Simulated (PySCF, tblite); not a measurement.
# C₇H₁₀O₃S, a complex of two parts: infrared bands, NMR shifts, interaction energy, core binding energies and electronic excitations, part 2 of 4

tblite 0.8.0 and PySCF 2.14.0. Atoms count from 0, parts from 1.

## Step 4: Nuclear shieldings: PBE0/pcSseg-1

Job settings and geometry (Å):

```
{"job": {"kind": "nmr", "xc": "PBE0", "basis": "pcSseg-1"}, "charge": 0, "multiplicity": 1, "parts": [{"atoms": "0-8", "charge": 0, "multiplicity": 1}, {"atoms": "9-20", "charge": 0, "multiplicity": 1}]}
C     -1.051369     0.310716     0.080970
S      0.716155     0.429933     0.335619
O      1.005915     0.478728     1.728577
O      1.287452     1.417754    -0.529394
O      1.180982    -1.004238    -0.244148
H     -1.497507     1.239524     0.411575
H     -1.219586     0.150226    -0.973988
H     -1.401219    -0.522922     0.672002
H      1.771692    -0.858884    -0.984001
C     -1.775688     3.676418     3.224993
C     -2.614399     4.700251     2.816066
C     -2.487949     5.230991     1.543666
C     -1.520041     4.741607     0.682058
C     -0.678825     3.719463     1.090772
C     -0.808436     3.184689     2.363917
H     -1.874397     3.264251     4.218842
H     -3.366094     5.085922     3.489765
H     -3.142017     6.029117     1.223677
H     -1.419055     5.160939    -0.308442
H      0.083157     3.338314     0.426185
H     -0.151950     2.386508     2.676996
```

Method: GIAO PBE0/pcSseg-1 NMR shielding, non-relativistic, gas phase.

The program printed:

```text
coarse grid: 18688 points
cycle   1  E = -895.4093955418  dE =  2.507e+00  |g| = 1.240e+00  |ddm| = 4.488e+00
cycle   2  E = -894.9543911982  dE =  4.550e-01  |g| = 2.034e+00  |ddm| = 2.430e+00
cycle   3  E = -895.6784999969  dE = -7.241e-01  |g| = 2.434e-01  |ddm| = 1.633e+00
cycle   4  E = -895.6893701690  dE = -1.087e-02  |g| = 8.307e-02  |ddm| = 2.232e-01
cycle   5  E = -895.6904034772  dE = -1.033e-03  |g| = 2.877e-02  |ddm| = 6.402e-02
cycle   6  E = -895.6905739594  dE = -1.705e-04  |g| = 5.757e-03  |ddm| = 2.504e-02
cycle   7  E = -895.6905791206  dE = -5.161e-06  |g| = 2.805e-03  |ddm| = 5.901e-03
final grid: 177552 points
cycle   8  E = -895.7882907233  dE = -4.135e-05  |g| = 1.269e-02  |ddm| = 4.747e-02
cycle   9  E = -895.7882571570  dE =  3.357e-05  |g| = 1.835e-02  |ddm| = 2.545e-02
cycle  10  E = -895.7883230452  dE = -6.589e-05  |g| = 3.009e-03  |ddm| = 1.528e-02
cycle  11  E = -895.7883247589  dE = -1.714e-06  |g| = 4.116e-04  |ddm| = 2.446e-03
cycle  12  E = -895.7883247836  dE = -2.469e-08  |g| = 2.186e-04  |ddm| = 4.414e-04
cycle  13  E = -895.7883247921  dE = -8.506e-09  |g| = 4.777e-05  |ddm| = 1.789e-04
cycle  14  E = -895.7883247924  dE = -3.254e-10  |g| = 2.397e-05  |ddm| = 4.791e-05
converged SCF energy = -895.7883247924

GIAO shielding tensors (ppm)
atom      isotropic    diamagn.    paramagn.     s11        s22        s33       span
  0 C      140.893     260.615    -119.722    115.495    122.345    184.840     69.346
  1 S      186.782    1054.893    -868.111     43.832    156.559    359.954    316.122
  2 O       88.369     401.390    -313.021     45.492     86.338    133.278     87.786
  3 O       98.318     402.627    -304.309     54.838     95.117    145.000     90.162
  4 O      125.051     397.298    -272.247     38.402     51.015    285.736    247.334
  5 H       28.611      35.761      -7.151     23.780     26.861     35.191     11.411
  6 H       29.255      34.406      -5.151     26.081     27.336     34.349      8.268
  7 H       29.020      34.046      -5.026     26.224     27.094     33.742      7.518
  8 H       26.931      33.506      -6.575     22.045     22.521     36.227     14.182
  9 C       52.521     252.169    -199.648    -60.446     39.052    178.957    239.403
 10 C       52.820     252.529    -199.709    -59.199     39.023    178.635    237.834
 11 C       53.194     252.414    -199.220    -58.690     39.626    178.646    237.337
 12 C       52.908     252.361    -199.453    -59.919     39.512    179.131    239.050
 13 C       51.517     255.634    -204.116    -59.741     32.277    182.016    241.756
 14 C       50.570     254.297    -203.727    -60.974     30.846    181.838    242.812
 15 H       24.012      30.172      -6.159     20.485     24.035     27.517      7.032
 16 H       24.058      25.173      -1.115     20.700     24.561     26.913      6.213
 17 H       24.071      25.637      -1.565     20.689     24.563     26.962      6.273
 18 H       24.030      31.226      -7.196     20.478     23.930     27.683      7.205
 19 H       23.411      35.553     -12.141     18.846     22.942     28.446      9.600
 20 H       23.337      34.754     -11.417     18.632     22.659     28.721     10.089

== part 1 alone, relaxed ==
coarse grid: 8448 points
cycle   1  E = -663.5309359937  dE =  1.477e+00  |g| = 1.205e+00  |ddm| = 2.946e+00
cycle   2  E = -663.0618400131  dE =  4.691e-01  |g| = 2.028e+00  |ddm| = 2.240e+00
cycle   3  E = -663.7763535989  dE = -7.145e-01  |g| = 2.257e-01  |ddm| = 1.545e+00
cycle   4  E = -663.7851957722  dE = -8.842e-03  |g| = 8.149e-02  |ddm| = 1.942e-01
cycle   5  E = -663.7862149862  dE = -1.019e-03  |g| = 2.418e-02  |ddm| = 5.758e-02
cycle   6  E = -663.7863376532  dE = -1.227e-04  |g| = 5.014e-03  |ddm| = 1.956e-02
cycle   7  E = -663.7863416237  dE = -3.970e-06  |g| = 2.412e-03  |ddm| = 4.780e-03
final grid: 78072 points
cycle   8  E = -663.8486398602  dE = -1.451e-05  |g| = 1.109e-02  |ddm| = 1.915e-02
cycle   9  E = -663.8486101854  dE =  2.967e-05  |g| = 1.669e-02  |ddm| = 1.902e-02
cycle  10  E = -663.8486619283  dE = -5.174e-05  |g| = 2.257e-03  |ddm| = 1.212e-02
cycle  11  E = -663.8486628290  dE = -9.007e-07  |g| = 3.671e-04  |ddm| = 1.721e-03
cycle  12  E = -663.8486628518  dE = -2.279e-08  |g| = 1.407e-04  |ddm| = 3.323e-04
cycle  13  E = -663.8486628552  dE = -3.398e-09  |g| = 4.211e-05  |ddm| = 1.166e-04
cycle  14  E = -663.8486628555  dE = -2.839e-10  |g| = 1.566e-05  |ddm| = 3.540e-05
converged SCF energy = -663.8486628555

GIAO shielding tensors (ppm)
atom      isotropic    diamagn.    paramagn.     s11        s22        s33       span
  0 C      141.562     255.859    -114.297    114.125    122.603    187.957     73.832
  1 S      191.460    1051.093    -859.633     42.709    154.735    376.935    334.226
  2 O       86.388     398.448    -312.060     43.751     91.263    124.150     80.399
  3 O       95.539     400.150    -304.610     57.997     90.614    138.007     80.009
  4 O      126.008     395.416    -269.408     41.460     50.257    286.307    244.847
  5 H       28.917      29.626      -0.710     26.040     26.946     33.764      7.723
  6 H       29.069      30.702      -1.632     25.881     27.267     34.061      8.180
  7 H       28.783      30.252      -1.469     25.856     27.029     33.465      7.609
  8 H       27.076      31.668      -4.591     22.392     22.833     36.004     13.611

== part 2 alone, relaxed ==
coarse grid: 10240 points
cycle   1  E = -231.8685135517  dE =  1.011e+00  |g| = 3.279e-01  |ddm| = 3.329e+00
cycle   2  E = -231.8694065296  dE = -8.930e-04  |g| = 3.418e-01  |ddm| = 8.352e-01
cycle   3  E = -231.9001197540  dE = -3.071e-02  |g| = 1.656e-02  |ddm| = 3.404e-01
cycle   4  E = -231.9001716411  dE = -5.189e-05  |g| = 4.429e-03  |ddm| = 2.252e-02
cycle   5  E = -231.9001759839  dE = -4.343e-06  |g| = 2.758e-04  |ddm| = 4.728e-03
final grid: 99480 points
cycle   6  E = -231.9354300422  dE = -2.297e-05  |g| = 6.655e-03  |ddm| = 3.905e-02
cycle   7  E = -231.9354290992  dE =  9.430e-07  |g| = 7.070e-03  |ddm| = 1.416e-02
cycle   8  E = -231.9354421168  dE = -1.302e-05  |g| = 3.788e-04  |ddm| = 6.908e-03
cycle   9  E = -231.9354421351  dE = -1.826e-08  |g| = 2.525e-04  |ddm| = 5.418e-04
cycle  10  E = -231.9354421532  dE = -1.810e-08  |g| = 3.028e-05  |ddm| = 2.614e-04
cycle  11  E = -231.9354421534  dE = -2.004e-10  |g| = 1.328e-05  |ddm| = 3.766e-05
converged SCF energy = -231.9354421534

GIAO shielding tensors (ppm)
atom      isotropic    diamagn.    paramagn.     s11        s22        s33       span
  0 C       53.010     253.022    -200.013    -59.237     39.243    179.024    238.260
  1 C       53.001     253.031    -200.030    -59.277     39.262    179.018    238.295
  2 C       53.001     253.035    -200.035    -59.290     39.274    179.019    238.309
  3 C       52.994     253.037    -200.044    -59.315     39.283    179.014    238.328
  4 C       52.999     253.038    -200.039    -59.310     39.295    179.010    238.320
  5 C       53.013     253.027    -200.014    -59.238     39.246    179.031    238.269
  6 H       24.058      30.596      -6.538     20.833     24.294     27.047      6.215
  7 H       24.057      30.598      -6.541     20.833     24.292     27.047      6.214
  8 H       24.060      30.604      -6.544     20.835     24.293     27.053      6.218
  9 H       24.060      30.605      -6.545     20.835     24.292     27.053      6.218
 10 H       24.058      30.601      -6.544     20.833     24.291     27.049      6.216
 11 H       24.060      30.600      -6.540     20.834     24.295     27.051      6.217
```

It took 63 s on 1 thread of AMD EPYC 7R43, shared host; peak memory 1.1 GiB.

The references, computed at this level on geometries of the same kind, shield at (ppm): ¹H TMS 31.72, ¹³C TMS 186.9, ¹⁷O H2O 336.1, ³³S CS2 504. Their shielding less the atom's gives the shift. The references are single molecules in the gas phase, so shifts against H2O, NH3, PH3, H3PO4 or CFCl3 are not on the usual liquid scales and can be off by tens of ppm.

| atoms | environment | σ (ppm) | δ (ppm) |
| --- | --- | --- | --- |
| C14 | carbon bonded to 2 C, H | 50.6 | 136.4 |
| C13 | carbon bonded to 2 C, H | 51.5 | 135.4 |
| C9 | carbon bonded to 2 C, H | 52.5 | 134.4 |
| C10 | carbon bonded to 2 C, H | 52.8 | 134.1 |
| C12 | carbon bonded to 2 C, H | 52.9 | 134.0 |
| C11 | carbon bonded to 2 C, H | 53.2 | 133.7 |
| C0 | carbon bonded to S, 3 H | 140.9 | 46.0 |
| H20 | hydrogen on a carbon bonded to 2 C | 23.34 | 8.38 |
| H19 | hydrogen on a carbon bonded to 2 C | 23.41 | 8.31 |
| H15 | hydrogen on a carbon bonded to 2 C | 24.01 | 7.70 |
| H18 | hydrogen on a carbon bonded to 2 C | 24.03 | 7.69 |
| H16 | hydrogen on a carbon bonded to 2 C | 24.06 | 7.66 |
| H17 | hydrogen on a carbon bonded to 2 C | 24.07 | 7.65 |
| H8 | hydrogen on an oxygen bonded to S | 26.93 | 4.79 |
| H5 | hydrogen on a carbon bonded to S | 28.61 | 3.11 |
| H7 | hydrogen on a carbon bonded to S | 29.02 | 2.70 |
| H6 | hydrogen on a carbon bonded to S | 29.26 | 2.46 |
| S1 | sulfur bonded to C, 3 O | 187 | 317 |
| O2 | oxygen bonded to S | 88.4 | 247.7 |
| O3 | oxygen bonded to S | 98.3 | 237.8 |
| O4 | oxygen bonded to S, H | 125.1 | 211.0 |

Charges from the same density, by scheme (e):

```csv
atoms,Mulliken,IAO,Hirshfeld,ESP fit
C0,-0.38,-0.63,-0.12,-0.62
S1,1.10,2.17,0.58,1.13
O2,-0.50,-0.86,-0.28,-0.49
O3,-0.54,-0.88,-0.31,-0.54
O4,-0.45,-0.74,-0.21,-0.58
C9,-0.08,-0.15,-0.05,-0.13
C10,-0.09,-0.15,-0.05,-0.15
C11,-0.09,-0.15,-0.05,-0.13
C12,-0.08,-0.15,-0.05,-0.15
C13,-0.17,-0.16,-0.05,-0.09
C14,-0.12,-0.16,-0.05,-0.14
```

Mayer bond orders: C0–S1 0.95, S1–O2 1.80, S1–O3 1.73, S1–O4 0.95, C9–C10 1.43, C10–C11 1.43, C11–C12 1.43, C12–C13 1.44, C13–C14 1.44, C14–C9 1.44.

Ring of atoms C9, C10, C11, C12, C13, C14: NICS(0) -8.3, NICS(1) -11.4, NICS(1)zz -29.5 ppm (means of both faces).

What binding changes (parts relaxed alone, same level, their own basis):

```csv
atom,σ alone (ppm),σ in the cluster,shift on binding (ppm)
S1,191.46,186.78,+4.68
O3,95.54,98.32,-2.78
C14,53.01,50.57,+2.44
O2,86.39,88.37,-1.98
C13,53.00,51.52,+1.48
H20,24.06,23.34,+0.72
H19,24.06,23.41,+0.65
H5,28.92,28.61,+0.31
H7,28.78,29.02,-0.24
```

## Step 5: Interaction energy: PBE0-D3(BJ)/def2-SVP

Same as in step 4 but for these lines:

```diff
@@ -1,2 +1,2 @@
-{"job": {"kind": "nmr", "xc": "PBE0", "basis": "pcSseg-1"}, "charge": 0, "multiplicity": 1, "parts": [{"atoms": "0-8", "charge": 0, "multiplicity": 1}, {"atoms": "9-20", "charge": 0, "multiplicity": 1}]}
+{"job": {"kind": "inter", "xc": "PBE0", "basis": "def2-SVP", "disp": "d3bj", "pairs": false}, "charge": 0, "multiplicity": 1, "parts": [{"atoms": "0-8", "charge": 0, "multiplicity": 1}, {"atoms": "9-20", "charge": 0, "multiplicity": 1}]}
 C     -1.051369     0.310716     0.080970
```

Method: PBE0-D3(BJ)/def2-SVP interaction energy, counterpoise and uncorrected, gas phase.

The program printed:

```text
part 1, own basis, geometry of the cluster
coarse grid: 8448 points
cycle   1  E = -663.1991875702  dE =  1.464e+00  |g| = 1.199e+00  |ddm| = 3.395e+00
cycle   2  E = -662.6972910032  dE =  5.019e-01  |g| = 2.034e+00  |ddm| = 2.770e+00
cycle   3  E = -663.4588660418  dE = -7.616e-01  |g| = 2.262e-01  |ddm| = 1.907e+00
cycle   4  E = -663.4681820836  dE = -9.316e-03  |g| = 8.229e-02  |ddm| = 2.460e-01
cycle   5  E = -663.4693215859  dE = -1.140e-03  |g| = 2.388e-02  |ddm| = 7.279e-02
cycle   6  E = -663.4694458486  dE = -1.243e-04  |g| = 5.122e-03  |ddm| = 2.429e-02
cycle   7  E = -663.4694503693  dE = -4.521e-06  |g| = 2.236e-03  |ddm| = 5.935e-03
final grid: 78072 points
cycle   8  E = -663.5572707925  dE = -1.580e-05  |g| = 9.424e-03  |ddm| = 2.457e-02
cycle   9  E = -663.5572491129  dE =  2.168e-05  |g| = 1.399e-02  |ddm| = 2.031e-02
cycle  10  E = -663.5572888995  dE = -3.979e-05  |g| = 2.016e-03  |ddm| = 1.277e-02
cycle  11  E = -663.5572896964  dE = -7.969e-07  |g| = 2.865e-04  |ddm| = 1.914e-03
cycle  12  E = -663.5572897113  dE = -1.487e-08  |g| = 1.242e-04  |ddm| = 3.456e-04
cycle  13  E = -663.5572897141  dE = -2.813e-09  |g| = 3.679e-05  |ddm| = 1.243e-04
cycle  14  E = -663.5572897143  dE = -2.412e-10  |g| = 1.172e-05  |ddm| = 3.848e-05
converged SCF energy = -663.5572897143

part 2, own basis, geometry of the cluster
coarse grid: 10240 points
cycle   1  E = -231.7377195037  dE =  9.449e-01  |g| = 3.040e-01  |ddm| = 4.357e+00
cycle   2  E = -231.7405034929  dE = -2.784e-03  |g| = 3.051e-01  |ddm| = 8.724e-01
cycle   3  E = -231.7659178170  dE = -2.541e-02  |g| = 1.537e-02  |ddm| = 3.676e-01
cycle   4  E = -231.7659658270  dE = -4.801e-05  |g| = 4.220e-03  |ddm| = 3.358e-02
cycle   5  E = -231.7659697314  dE = -3.904e-06  |g| = 1.472e-03  |ddm| = 6.495e-03
final grid: 99480 points
cycle   6  E = -231.8009511980  dE = -1.810e-05  |g| = 6.763e-03  |ddm| = 3.534e-02
cycle   7  E = -231.8009465636  dE =  4.634e-06  |g| = 7.968e-03  |ddm| = 1.727e-02
cycle   8  E = -231.8009638359  dE = -1.727e-05  |g| = 1.416e-03  |ddm| = 9.730e-03
cycle   9  E = -231.8009644261  dE = -5.902e-07  |g| = 1.705e-04  |ddm| = 1.741e-03
cycle  10  E = -231.8009644337  dE = -7.671e-09  |g| = 1.116e-05  |ddm| = 2.444e-04
cycle  11  E = -231.8009644338  dE = -2.785e-11  |g| = 3.776e-06  |ddm| = 2.376e-05
converged SCF energy = -231.8009644338

part 1, own basis, relaxed alone
coarse grid: 8448 points
cycle   1  E = -663.1996383269  dE =  1.462e+00  |g| = 1.197e+00  |ddm| = 3.395e+00
cycle   2  E = -662.7034745047  dE =  4.962e-01  |g| = 2.026e+00  |ddm| = 2.753e+00
cycle   3  E = -663.4584807624  dE = -7.550e-01  |g| = 2.262e-01  |ddm| = 1.893e+00
cycle   4  E = -663.4677995683  dE = -9.319e-03  |g| = 8.180e-02  |ddm| = 2.449e-01
cycle   5  E = -663.4689261169  dE = -1.127e-03  |g| = 2.367e-02  |ddm| = 7.220e-02
cycle   6  E = -663.4690485292  dE = -1.224e-04  |g| = 5.020e-03  |ddm| = 2.406e-02
cycle   7  E = -663.4690528785  dE = -4.349e-06  |g| = 2.205e-03  |ddm| = 5.833e-03
final grid: 78072 points
cycle   8  E = -663.5572486659  dE = -1.624e-05  |g| = 9.705e-03  |ddm| = 2.514e-02
cycle   9  E = -663.5572260471  dE =  2.262e-05  |g| = 1.434e-02  |ddm| = 2.072e-02
cycle  10  E = -663.5572678281  dE = -4.178e-05  |g| = 2.048e-03  |ddm| = 1.305e-02
cycle  11  E = -663.5572686475  dE = -8.194e-07  |g| = 3.016e-04  |ddm| = 1.942e-03
cycle  12  E = -663.5572686642  dE = -1.671e-08  |g| = 1.214e-04  |ddm| = 3.531e-04
cycle  13  E = -663.5572686669  dE = -2.683e-09  |g| = 3.767e-05  |ddm| = 1.237e-04
cycle  14  E = -663.5572686672  dE = -2.522e-10  |g| = 1.242e-05  |ddm| = 3.958e-05
converged SCF energy = -663.5572686672

part 2, own basis, relaxed alone
coarse grid: 10240 points
cycle   1  E = -231.7375222920  dE =  9.521e-01  |g| = 3.052e-01  |ddm| = 4.365e+00
cycle   2  E = -231.7402612872  dE = -2.739e-03  |g| = 3.066e-01  |ddm| = 8.771e-01
cycle   3  E = -231.7659208800  dE = -2.566e-02  |g| = 1.537e-02  |ddm| = 3.698e-01
cycle   4  E = -231.7659691821  dE = -4.830e-05  |g| = 4.040e-03  |ddm| = 3.366e-02
cycle   5  E = -231.7659732637  dE = -4.082e-06  |g| = 2.630e-04  |ddm| = 5.822e-03
final grid: 99480 points
cycle   6  E = -231.8008625647  dE = -2.034e-05  |g| = 6.251e-03  |ddm| = 3.532e-02
cycle   7  E = -231.8008623109  dE =  2.538e-07  |g| = 6.494e-03  |ddm| = 1.522e-02
cycle   8  E = -231.8008737559  dE = -1.144e-05  |g| = 3.610e-04  |ddm| = 7.581e-03
cycle   9  E = -231.8008737759  dE = -2.009e-08  |g| = 2.306e-04  |ddm| = 6.503e-04
cycle  10  E = -231.8008737915  dE = -1.559e-08  |g| = 2.367e-05  |ddm| = 2.843e-04
cycle  11  E = -231.8008737916  dE = -1.144e-10  |g| = 1.280e-05  |ddm| = 3.904e-05
converged SCF energy = -231.8008737916

cluster
final grid: 177552 points
cycle   1  E = -895.3641859824  dE = -7.057e-03  |g| = 2.284e-02  |ddm| = 7.584e-01
cycle   2  E = -895.3642640912  dE = -7.811e-05  |g| = 1.983e-02  |ddm| = 7.589e-02
cycle   3  E = -895.3643479575  dE = -8.387e-05  |g| = 6.107e-03  |ddm| = 2.967e-02
cycle   4  E = -895.3643557536  dE = -7.796e-06  |g| = 1.901e-03  |ddm| = 7.918e-03
cycle   5  E = -895.3643565535  dE = -8.000e-07  |g| = 7.565e-04  |ddm| = 2.997e-03
cycle   6  E = -895.3643566758  dE = -1.223e-07  |g| = 1.728e-04  |ddm| = 8.694e-04
cycle   7  E = -895.3643566814  dE = -5.541e-09  |g| = 5.766e-05  |ddm| = 2.119e-04
cycle   8  E = -895.3643566820  dE = -6.326e-10  |g| = 2.057e-05  |ddm| = 6.996e-05
converged SCF energy = -895.3643566820

part 1 in the basis of the cluster
final grid: 177552 points
cycle   1  E = -663.5613515707  dE = -4.060e-03  |g| = 1.254e-02  |ddm| = 5.642e-01
cycle   2  E = -663.5613760497  dE = -2.448e-05  |g| = 1.339e-02  |ddm| = 4.107e-02
cycle   3  E = -663.5614071818  dE = -3.113e-05  |g| = 4.067e-03  |ddm| = 1.476e-02
cycle   4  E = -663.5614101056  dE = -2.924e-06  |g| = 1.369e-03  |ddm| = 4.709e-03
cycle   5  E = -663.5614104673  dE = -3.617e-07  |g| = 3.499e-04  |ddm| = 1.490e-03
cycle   6  E = -663.5614104905  dE = -2.324e-08  |g| = 5.344e-05  |ddm| = 3.109e-04
cycle   7  E = -663.5614104911  dE = -5.680e-10  |g| = 1.547e-05  |ddm| = 5.980e-05
converged SCF energy = -663.5614104911

part 2 in the basis of the cluster
final grid: 177552 points
cycle   1  E = -231.8014123804  dE = -4.487e-04  |g| = 2.074e-03  |ddm| = 9.150e-02
cycle   2  E = -231.8014153973  dE = -3.017e-06  |g| = 1.208e-03  |ddm| = 6.898e-03
cycle   3  E = -231.8014156791  dE = -2.818e-07  |g| = 7.295e-04  |ddm| = 2.148e-03
cycle   4  E = -231.8014158123  dE = -1.332e-07  |g| = 2.929e-04  |ddm| = 1.087e-03
cycle   5  E = -231.8014158377  dE = -2.539e-08  |g| = 2.923e-05  |ddm| = 3.770e-04
cycle   6  E = -231.8014158379  dE = -2.117e-10  |g| = 7.301e-06  |ddm| = 5.024e-05
converged SCF energy = -231.8014158379

Interaction energy (kcal/mol)
  counterpoise       -3.671
  uncorrected        -6.539
  dispersion part    -2.711
  deformation        -0.071
  binding            -3.742

Decomposition of the uncorrected value (kcal/mol)
  electrostatic      -3.949
  Pauli               4.656
  orbital            -4.535
  dispersion         -2.711

Charge of each part in the cluster: 0.004 -0.004
```

Run time: 64 s. Hardware: 1 thread of AMD EPYC 7R43, shared host; peak memory 0.69 GiB.

Contacts at this geometry (a selection, picked against the atoms' radii; other short pairs can be missing):

| atoms | distance (Å) | kind (by distance and angle) | angle (°) |
| --- | --- | --- | --- |
| H20···O2 | 2.42 | weak hydrogen bond | 139 |
| H19···O3 | 2.46 | weak hydrogen bond | 149 |

The decomposition goes in steps from the parts' own densities: electrostatics between them unchanged, then the rise on making their orbitals orthogonal (called Pauli here; it holds the exchange-correlation between the parts too, so it can be small or negative at long range), then orbital relaxation, then the dispersion term. Charges of the parts share the cluster's density out in proportion to the parts' own densities.

The SCF energies in the log hold no dispersion term; the tabulated energies do.

The parts:

```
part       SMILES  deformation (kcal/mol)  HOMO alone (eV)  charge in the cluster (e)
   1  CS(=O)(=O)O                   -0.02            -8.75                      0.004
   2     c1ccccc1                   -0.06            -7.29                     -0.004
```

A deformation below zero shows that the part was relaxed at another level.

(Part 2 of 4 ends here.)
